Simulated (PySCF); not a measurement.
# K²⁺ at other levels of theory

Starting from one script, swap the method and compare what comes out for K²⁺.

The runs use PySCF 2.14.0; each script names its method and basis.

2 further runs of the same task are left out: 2 that didn't finish.

### Step 1. The atom

K²⁺: 1 atom, charge 2, spin multiplicity 2.

### Step 2. The run that the others are compared with

Contents of input.py:

```python
from pyscf import gto, scf, cc

mol = gto.M(
    atom='K 0 0 0',
    basis='6-311++g**',
    charge=2,
    spin=1,
    verbose=4,
)
mf = scf.ROHF(mol)
mf.kernel()
mycc = cc.CCSD(mf, frozen=5)
mycc.kernel()
mycc.ccsd_t()
mf.dip_moment()
print('orbital energies (hartree):', mf.mo_energy[..., max(0, mol.nelec[1]-3):mol.nelec[0]+3].round(4))
```

The run is started by

```sh
$ OMP_NUM_THREADS=1 python input.py
```

The log of the run, shortened:

```text
[lines on the frontier levels of each cycle are left out]
PySCF version 2.14.0

[INPUT] verbose = 4
[INPUT] num. atoms = 1
[INPUT] num. electrons = 17
[INPUT] charge = 2
[INPUT] spin (= nelec alpha-beta = 2S) = 1
[INPUT] symmetry False subgroup None
[INPUT] Mole.unit = angstrom
[INPUT] Symbol           X                Y                Z      unit          X                Y                Z       unit  Magmom
[INPUT]  1 K      0.000000000000   0.000000000000   0.000000000000 AA    0.000000000000   0.000000000000   0.000000000000 Bohr   0.0

nuclear repulsion = 0
number of shells = 19
number of NR pGTOs = 71
number of NR cGTOs = 43
basis = 6-311++g**
ecp = {}

******** <class 'pyscf.scf.rohf.ROHF'> ********
method = ROHF
initial guess = minao
damping factor = 0
level_shift factor = 0
DIIS = <class 'pyscf.scf.diis.CDIIS'>
diis_start_cycle = 1
diis_space = 8
diis_damp = 0
SCF conv_tol = 1e-09
SCF conv_tol_grad = None
SCF max_cycles = 50
direct_scf = True
direct_scf_tol = 1e-13
num. doubly occ = 8  num. singly occ = 1
Set gradient conv threshold to 3.16228e-05
init E= -599.02770192608
cycle= 1 E= -597.82306494116  delta_E=  1.2  |g|= 0.521  |ddm|= 0.817
cycle= 2 E= -597.874557337837  delta_E= -0.0515  |g|= 0.154  |ddm|= 0.368
cycle= 3 E= -597.875914364985  delta_E= -0.00136  |g|= 0.011  |ddm|= 0.0475
cycle= 4 E= -597.875931891123  delta_E= -1.75e-05  |g|= 0.00127  |ddm|= 0.00775
cycle= 5 E= -597.875932275667  delta_E= -3.85e-07  |g|= 0.000114  |ddm|= 0.000985
cycle= 6 E= -597.875932279359  delta_E= -3.69e-09  |g|= 1.07e-05  |ddm|= 9.86e-05
cycle= 7 E= -597.875932279381  delta_E= -2.26e-11  |g|= 4.58e-07  |ddm|= 7.62e-06
Extra cycle  E= -597.875932279383  delta_E= -1.14e-12  |g|= 7.59e-08  |ddm|= 3.33e-07
converged SCF energy = -597.875932279383

WARN: RCCSD method does not support ROHF method. ROHF object is converted to UHF object and UCCSD method is called.

******** <class 'pyscf.cc.uccsd.UCCSD'> ********
CC2 = 0
CCSD nocc = (np.int64(4), np.int64(3)), nmo = (38, 38)
frozen orbitals 5
max_cycle = 50
direct = 0
conv_tol = 1e-07
conv_tol_normt = 1e-06
diis_space = 6
diis_start_cycle = 0
diis_start_energy_diff = 1e+09
Init t2, MP2 energy = -0.130805923224831
Init E_corr(UCCSD) = -0.134403021851113
cycle = 1  E_corr(UCCSD) = -0.151609790392226  dE = -0.0172067685  norm(t1,t2) = 0.0307843
cycle = 2  E_corr(UCCSD) = -0.154648653015375  dE = -0.00303886262  norm(t1,t2) = 0.0086958
cycle = 3  E_corr(UCCSD) = -0.15578103450759  dE = -0.00113238149  norm(t1,t2) = 0.00326688
cycle = 4  E_corr(UCCSD) = -0.155747329892177  dE = 3.37046154e-05  norm(t1,t2) = 0.000361794
cycle = 5  E_corr(UCCSD) = -0.155747887215925  dE = -5.57323748e-07  norm(t1,t2) = 4.92797e-05
cycle = 6  E_corr(UCCSD) = -0.155747976715571  dE = -8.94996459e-08  norm(t1,t2) = 7.47731e-06
cycle = 7  E_corr(UCCSD) = -0.155747990151092  dE = -1.34355207e-08  norm(t1,t2) = 1.70569e-06
cycle = 8  E_corr(UCCSD) = -0.155748001047617  dE = -1.08965257e-08  norm(t1,t2) = 2.86859e-07
UCCSD converged
E(UCCSD) = -598.0316802804302  E_corr = -0.1557480010476175
UCCSD(T) correction = -0.00217097422437048

WARN: System has nonzero charge 2; the dipole moment is origin-dependent.
Location of origin: [0. 0. 0.]

Dipole moment(X, Y, Z, Debye):  0.00000,  0.00000, -0.00000
orbital energies (hartree): [-2.4776 -1.6914 -1.6914 -1.4335 -0.3912 -0.2985 -0.2949]
```

It took 1.7 s on 1 thread of Arm Neoverse V2, shared host; peak memory 0.2 GiB.

It gives: E(SCF) = -597.875932 Eh, 7 cycles, E(CCSD) − E(SCF) = -0.15575 Eh, (T) = -0.00217 Eh.

### Step 3. RHF

Edit 1 changes SCF type: ROHF → RHF.

input.py: that of step 2 with these lines changed.

```diff
@@ -9,3 +9,3 @@
 )
-mf = scf.ROHF(mol)
+mf = scf.RHF(mol)
 mf.kernel()
```

The run is started by

```sh
$ OMP_NUM_THREADS=1 python input.py
```

The log of the run:

```text
PySCF version 2.14.0

[INPUT] verbose = 4
[INPUT] num. atoms = 1
[INPUT] num. electrons = 17
[INPUT] charge = 2
[INPUT] spin (= nelec alpha-beta = 2S) = 1
[INPUT] symmetry False subgroup None
[INPUT] Mole.unit = angstrom
[INPUT] Symbol           X                Y                Z      unit          X                Y                Z       unit  Magmom
[INPUT]  1 K      0.000000000000   0.000000000000   0.000000000000 AA    0.000000000000   0.000000000000   0.000000000000 Bohr   0.0

nuclear repulsion = 0
number of shells = 19
number of NR pGTOs = 71
number of NR cGTOs = 43
basis = 6-311++g**
ecp = {}

******** <class 'pyscf.scf.rohf.ROHF'> ********
method = ROHF
initial guess = minao
damping factor = 0
level_shift factor = 0
DIIS = <class 'pyscf.scf.diis.CDIIS'>
diis_start_cycle = 1
diis_space = 8
diis_damp = 0
SCF conv_tol = 1e-09
SCF conv_tol_grad = None
SCF max_cycles = 50
direct_scf = True
direct_scf_tol = 1e-13
num. doubly occ = 8  num. singly occ = 1
Set gradient conv threshold to 3.16228e-05
init E= -599.02770192608
  HOMO = -0.943685180384031  LUMO = -0.06219345102347  gap/eV = 23.98661
cycle= 1 E= -597.82306494116  delta_E=  1.2  |g|= 0.521  |ddm|= 0.817
  HOMO = -1.53234170114975  LUMO = -0.400767804394503  gap/eV = 30.79169
cycle= 2 E= -597.874557337837  delta_E= -0.0515  |g|= 0.154  |ddm|= 0.368
  HOMO = -1.44435000619408  LUMO = -0.392553541160664  gap/eV = 28.62084
cycle= 3 E= -597.875914364985  delta_E= -0.00136  |g|= 0.011  |ddm|= 0.0475
  HOMO = -1.43343197009306  LUMO = -0.391256166028096  gap/eV = 28.35905
cycle= 4 E= -597.875931891123  delta_E= -1.75e-05  |g|= 0.00127  |ddm|= 0.00775
  HOMO = -1.4335355652268  LUMO = -0.391214874792991  gap/eV = 28.36299
cycle= 5 E= -597.875932275667  delta_E= -3.85e-07  |g|= 0.000114  |ddm|= 0.000985
  HOMO = -1.43354212007512  LUMO = -0.391212763516642  gap/eV = 28.36323
cycle= 6 E= -597.875932279359  delta_E= -3.69e-09  |g|= 1.07e-05  |ddm|= 9.86e-05
  HOMO = -1.43354312463508  LUMO = -0.39121272777803  gap/eV = 28.36325
cycle= 7 E= -597.875932279381  delta_E= -2.26e-11  |g|= 4.58e-07  |ddm|= 7.62e-06
  HOMO = -1.43354324449006  LUMO = -0.391212746083171  gap/eV = 28.36326
Extra cycle  E= -597.875932279383  delta_E= -1.14e-12  |g|= 7.59e-08  |ddm|= 3.33e-07
converged SCF energy = -597.875932279383

WARN: RCCSD method does not support ROHF method. ROHF object is converted to UHF object and UCCSD method is called.

******** <class 'pyscf.cc.uccsd.UCCSD'> ********
CC2 = 0
CCSD nocc = (np.int64(4), np.int64(3)), nmo = (38, 38)
frozen orbitals 5
max_cycle = 50
direct = 0
conv_tol = 1e-07
conv_tol_normt = 1e-06
diis_space = 6
diis_start_cycle = 0
diis_start_energy_diff = 1e+09
Init t2, MP2 energy = -0.130805923224831
Init E_corr(UCCSD) = -0.134403021851113
cycle = 1  E_corr(UCCSD) = -0.151609790392226  dE = -0.0172067685  norm(t1,t2) = 0.0307843
cycle = 2  E_corr(UCCSD) = -0.154648653015375  dE = -0.00303886262  norm(t1,t2) = 0.0086958
cycle = 3  E_corr(UCCSD) = -0.15578103450759  dE = -0.00113238149  norm(t1,t2) = 0.00326688
cycle = 4  E_corr(UCCSD) = -0.155747329892177  dE = 3.37046154e-05  norm(t1,t2) = 0.000361794
cycle = 5  E_corr(UCCSD) = -0.155747887215925  dE = -5.57323748e-07  norm(t1,t2) = 4.92797e-05
cycle = 6  E_corr(UCCSD) = -0.155747976715571  dE = -8.94996459e-08  norm(t1,t2) = 7.47731e-06
cycle = 7  E_corr(UCCSD) = -0.155747990151092  dE = -1.34355207e-08  norm(t1,t2) = 1.70569e-06
cycle = 8  E_corr(UCCSD) = -0.155748001047617  dE = -1.08965257e-08  norm(t1,t2) = 2.86859e-07
UCCSD converged
E(UCCSD) = -598.0316802804302  E_corr = -0.1557480010476175
UCCSD(T) correction = -0.00217097422437048

WARN: System has nonzero charge 2; the dipole moment is origin-dependent.
Location of origin: [0. 0. 0.]

Dipole moment(X, Y, Z, Debye):  0.00000,  0.00000, -0.00000
orbital energies (hartree): [-2.4776 -1.6914 -1.6914 -1.4335 -0.3912 -0.2985 -0.2949]
```

It took 1.9 s on 1 thread of Arm Neoverse V2, shared host.

This run: E(SCF) = -597.875932 Eh (no change), 7 cycles, E(CCSD) − E(SCF) = -0.15575 Eh, (T) = -0.00217 Eh.

For an open shell PySCF turns the restricted class into the restricted open-shell one, so both scripts run the same method.

### Step 4. Population analysis

Edit 2 changes step after the SCF: ccsd(t) → analyze.

Contents of input.py:

```python
from pyscf import gto, scf

mol = gto.M(
    atom='K 0 0 0',
    basis='6-311++g**',
    charge=2,
    spin=1,
    verbose=4,
)
mf = scf.ROHF(mol)
mf.kernel()
mf.analyze()
print('orbital energies (hartree):', mf.mo_energy[..., max(0, mol.nelec[1]-3):mol.nelec[0]+3].round(4))
```

The run is started by

```sh
$ OMP_NUM_THREADS=1 python input.py
```

The log of the run:

```text
PySCF version 2.14.0

[INPUT] verbose = 4
[INPUT] num. atoms = 1
[INPUT] num. electrons = 17
[INPUT] charge = 2
[INPUT] spin (= nelec alpha-beta = 2S) = 1
[INPUT] symmetry False subgroup None
[INPUT] Mole.unit = angstrom
[INPUT] Symbol           X                Y                Z      unit          X                Y                Z       unit  Magmom
[INPUT]  1 K      0.000000000000   0.000000000000   0.000000000000 AA    0.000000000000   0.000000000000   0.000000000000 Bohr   0.0

nuclear repulsion = 0
number of shells = 19
number of NR pGTOs = 71
number of NR cGTOs = 43
basis = 6-311++g**
ecp = {}

******** <class 'pyscf.scf.rohf.ROHF'> ********
method = ROHF
initial guess = minao
damping factor = 0
level_shift factor = 0
DIIS = <class 'pyscf.scf.diis.CDIIS'>
diis_start_cycle = 1
diis_space = 8
diis_damp = 0
SCF conv_tol = 1e-09
SCF conv_tol_grad = None
SCF max_cycles = 50
direct_scf = True
direct_scf_tol = 1e-13
num. doubly occ = 8  num. singly occ = 1
Set gradient conv threshold to 3.16228e-05
init E= -599.02770192608
  HOMO = -0.943685180384031  LUMO = -0.06219345102347  gap/eV = 23.98661
cycle= 1 E= -597.82306494116  delta_E=  1.2  |g|= 0.521  |ddm|= 0.817
  HOMO = -1.53234170114975  LUMO = -0.400767804394503  gap/eV = 30.79169
cycle= 2 E= -597.874557337837  delta_E= -0.0515  |g|= 0.154  |ddm|= 0.368
  HOMO = -1.44435000619408  LUMO = -0.392553541160664  gap/eV = 28.62084
cycle= 3 E= -597.875914364985  delta_E= -0.00136  |g|= 0.011  |ddm|= 0.0475
  HOMO = -1.43343197009306  LUMO = -0.391256166028096  gap/eV = 28.35905
cycle= 4 E= -597.875931891123  delta_E= -1.75e-05  |g|= 0.00127  |ddm|= 0.00775
  HOMO = -1.4335355652268  LUMO = -0.391214874792991  gap/eV = 28.36299
cycle= 5 E= -597.875932275667  delta_E= -3.85e-07  |g|= 0.000114  |ddm|= 0.000985
  HOMO = -1.43354212007512  LUMO = -0.391212763516642  gap/eV = 28.36323
cycle= 6 E= -597.875932279359  delta_E= -3.69e-09  |g|= 1.07e-05  |ddm|= 9.86e-05
  HOMO = -1.43354312463508  LUMO = -0.39121272777803  gap/eV = 28.36325
cycle= 7 E= -597.875932279381  delta_E= -2.26e-11  |g|= 4.58e-07  |ddm|= 7.62e-06
  HOMO = -1.43354324449006  LUMO = -0.391212746083171  gap/eV = 28.36326
Extra cycle  E= -597.875932279383  delta_E= -1.14e-12  |g|= 7.59e-08  |ddm|= 3.33e-07
converged SCF energy = -597.875932279383
**** SCF Summaries ****
Total Energy =                        -597.875932279382596
Nuclear Repulsion Energy =               0.000000000000000
One-electron Energy =                 -808.515547618692494
Two-electron Energy =                  210.639615339309927
Two-electron Coulomb Energy =          242.773058622219480
DFT Exchange-Correlation Energy =      -32.133443282909553
HOMO-LUMO gap [eV] =                    28.363257552568829
**** MO energy ****
                Roothaan           | alpha              | beta
MO #1   energy= -134.407785493374  | -134.416467823479  | -134.399103163269  occ= 2
MO #2   energy= -15.3392206096499  | -15.3472308101699  | -15.3312104091306  occ= 2
MO #3   energy= -12.374440771818   | -12.4107940831585  | -12.338087460431   occ= 2
MO #4   energy= -12.3692589302939  | -12.3730817592348  | -12.3654361013535  occ= 2
MO #5   energy= -12.3692589302937  | -12.3730817592347  | -12.3654361013535  occ= 2
MO #6   energy= -2.47762011976602  | -2.55496433766471  | -2.4002759018673   occ= 2
MO #7   energy= -1.69140050277398  | -1.71170458426108  | -1.67109642128643  occ= 2
MO #8   energy= -1.69140050277348  | -1.71170458426109  | -1.67109642128645  occ= 2
MO #9   energy= -1.43354324449006  | -1.7955454306895   | -1.07154105779109  occ= 1
MO #10  energy= -0.391212746083171 | -0.393688319335927 | -0.388737172830727 occ= 0
MO #11  energy= -0.298524961466092 | -0.303090947319511 | -0.293958967845307 occ= 0
MO #12  energy= -0.294937561653141 | -0.337579609201868 | -0.252295514105252 occ= 0
MO #13  energy= -0.292814489198037 | -0.293394865943339 | -0.29223411245217  occ= 0
MO #14  energy= -0.292814489197766 | -0.293394865943339 | -0.292234112452171 occ= 0
MO #15  energy= -0.29229598251527  | -0.325164694975535 | -0.259427270054621 occ= 0
MO #16  energy= -0.292295982515116 | -0.325164694975534 | -0.25942727005462  occ= 0
MO #17  energy= -0.283827940652165 | -0.288428502122532 | -0.279227379181828 occ= 0
MO #18  energy= -0.283827940652027 | -0.288428502122535 | -0.27922737918183  occ= 0
MO #19  energy= -0.1824786930384   | -0.183076851767988 | -0.181880534308863 occ= 0
MO #20  energy= -0.150979892386681 | -0.152370102801477 | -0.149589681301731 occ= 0
MO #21  energy= -0.149422795226765 | -0.149607283844792 | -0.149238306609049 occ= 0
MO #22  energy= -0.149422795226747 | -0.149607283844785 | -0.149238306609042 occ= 0
MO #23  energy= -0.104738548298036 | -0.104895268022462 | -0.10458182857369  occ= 0
MO #24  energy= -0.0904719833716224 | -0.0908729184836413 | -0.0900710509059353 occ= 0
MO #25  energy= -0.0900335625420798 | -0.0900882855406049 | -0.0899788395434093 occ= 0
MO #26  energy= -0.0900335625418913 | -0.0900882855406049 | -0.089978839543409 occ= 0
MO #27  energy= 0.313174402330466  | 0.288150466854464  | 0.338198331248604  occ= 0
MO #28  energy= 0.327103151774444  | 0.323548342421951  | 0.330657961127027  occ= 0
MO #29  energy= 0.327103151774732  | 0.323548342421935  | 0.330657961127011  occ= 0
MO #30  energy= 0.690406303891109  | 0.650119078474036  | 0.730693529307856  occ= 0
MO #31  energy= 0.701732763480671  | 0.672799101331816  | 0.730666425629697  occ= 0
MO #32  energy= 0.701732763480837  | 0.672799101331817  | 0.730666425629699  occ= 0
MO #33  energy= 0.72437641743498   | 0.719550224415692  | 0.729202610454693  occ= 0
MO #34  energy= 0.724376417435439  | 0.719550224415695  | 0.729202610454697  occ= 0
MO #35  energy= 0.747988924563225  | 0.737074663660047  | 0.758903185466391  occ= 0
MO #36  energy= 3.44802273103739   | 3.40414535480954   | 3.49190010748816   occ= 0
MO #37  energy= 3.47684409192155   | 3.47049904267473   | 3.48318914116916   occ= 0
MO #38  energy= 3.47684409192216   | 3.47049904267475   | 3.48318914116918   occ= 0
MO #39  energy= 12.0968864517179   | 12.084456148996    | 12.1093167544397   occ= 0
MO #40  energy= 95.3513587863487   | 95.3266948808435   | 95.3760226918542   occ= 0
MO #41  energy= 95.3538326963416   | 95.3512592064644   | 95.3564061862192   occ= 0
MO #42  energy= 95.3538326963419   | 95.3512592064645   | 95.3564061862191   occ= 0
MO #43  energy= 286.470741761863   | 286.466444440034   | 286.475039083692   occ= 0
 ** Mulliken pop on meta-lowdin orthogonal AOs  **
 ** Mulliken pop  **
pop of  0 K 1s            1.99988
pop of  0 K 2s            1.99975
pop of  0 K 3s            1.99883
pop of  0 K 4s            0.00002
pop of  0 K 5s            0.00112
pop of  0 K 6s            0.00008
pop of  0 K 7s            0.00003
pop of  0 K 8s            0.00014
pop of  0 K 9s            0.00011
pop of  0 K 2px           1.99997
pop of  0 K 2py           1.99998
pop of  0 K 2pz           1.99999
pop of  0 K 3px           1.23592
pop of  0 K 3py           1.75005
pop of  0 K 3pz           1.99222
pop of  0 K 4px           0.00134
pop of  0 K 4py           0.00155
pop of  0 K 4pz           0.00165
pop of  0 K 5px           0.00499
pop of  0 K 5py           0.00556
pop of  0 K 5pz           0.00583
pop of  0 K 6px           0.00004
pop of  0 K 6py           0.00005
pop of  0 K 6pz           0.00005
pop of  0 K 7px           0.00023
pop of  0 K 7py           0.00021
pop of  0 K 7pz           0.00020
pop of  0 K 8px           0.00001
pop of  0 K 8py           0.00001
pop of  0 K 8pz           0.00001
pop of  0 K 9px           0.00004
pop of  0 K 9py           0.00004
pop of  0 K 9pz           0.00004
pop of  0 K 3dxy          0.00001
pop of  0 K 3dyz          0.00000
pop of  0 K 3dz^2         0.00001
pop of  0 K 3dxz          0.00000
pop of  0 K 3dx2-y2       0.00000
pop of  0 K 4dxy          0.00000
pop of  0 K 4dyz          0.00000
pop of  0 K 4dz^2         0.00000
pop of  0 K 4dxz          0.00000
pop of  0 K 4dx2-y2       0.00000
 ** Mulliken atomic charges  **
charge of    0K =      2.00000

WARN: System has nonzero charge 2; the dipole moment is origin-dependent.
Location of origin: [0. 0. 0.]

Dipole moment(X, Y, Z, Debye):  0.00000,  0.00000, -0.00000
orbital energies (hartree): [-2.4776 -1.6914 -1.6914 -1.4335 -0.3912 -0.2985 -0.2949]
```

Wall time 0.8 s (1 thread of Arm Neoverse V2, shared host).

This run: E(SCF) = -597.875932 Eh (no change), 7 cycles.

### Step 5. Comparison

```tsv
run	E(SCF) (hartree)	from base (eV)	cycles	after the SCF
base	-597.875932	0	7	CCSD(T) correlation -4.297 eV, core frozen
RHF	-597.875932	0.0000	7	CCSD(T) correlation -4.297 eV, core frozen
population analysis	-597.875932	0.0000	7	n/a
```

Wall time on 1 thread of Arm Neoverse V2, shared host, start-up included: base 1.7 s; RHF 1.9 s; population analysis 0.8 s.

The SCF energy stays the same, to the digits that matter, with RHF.
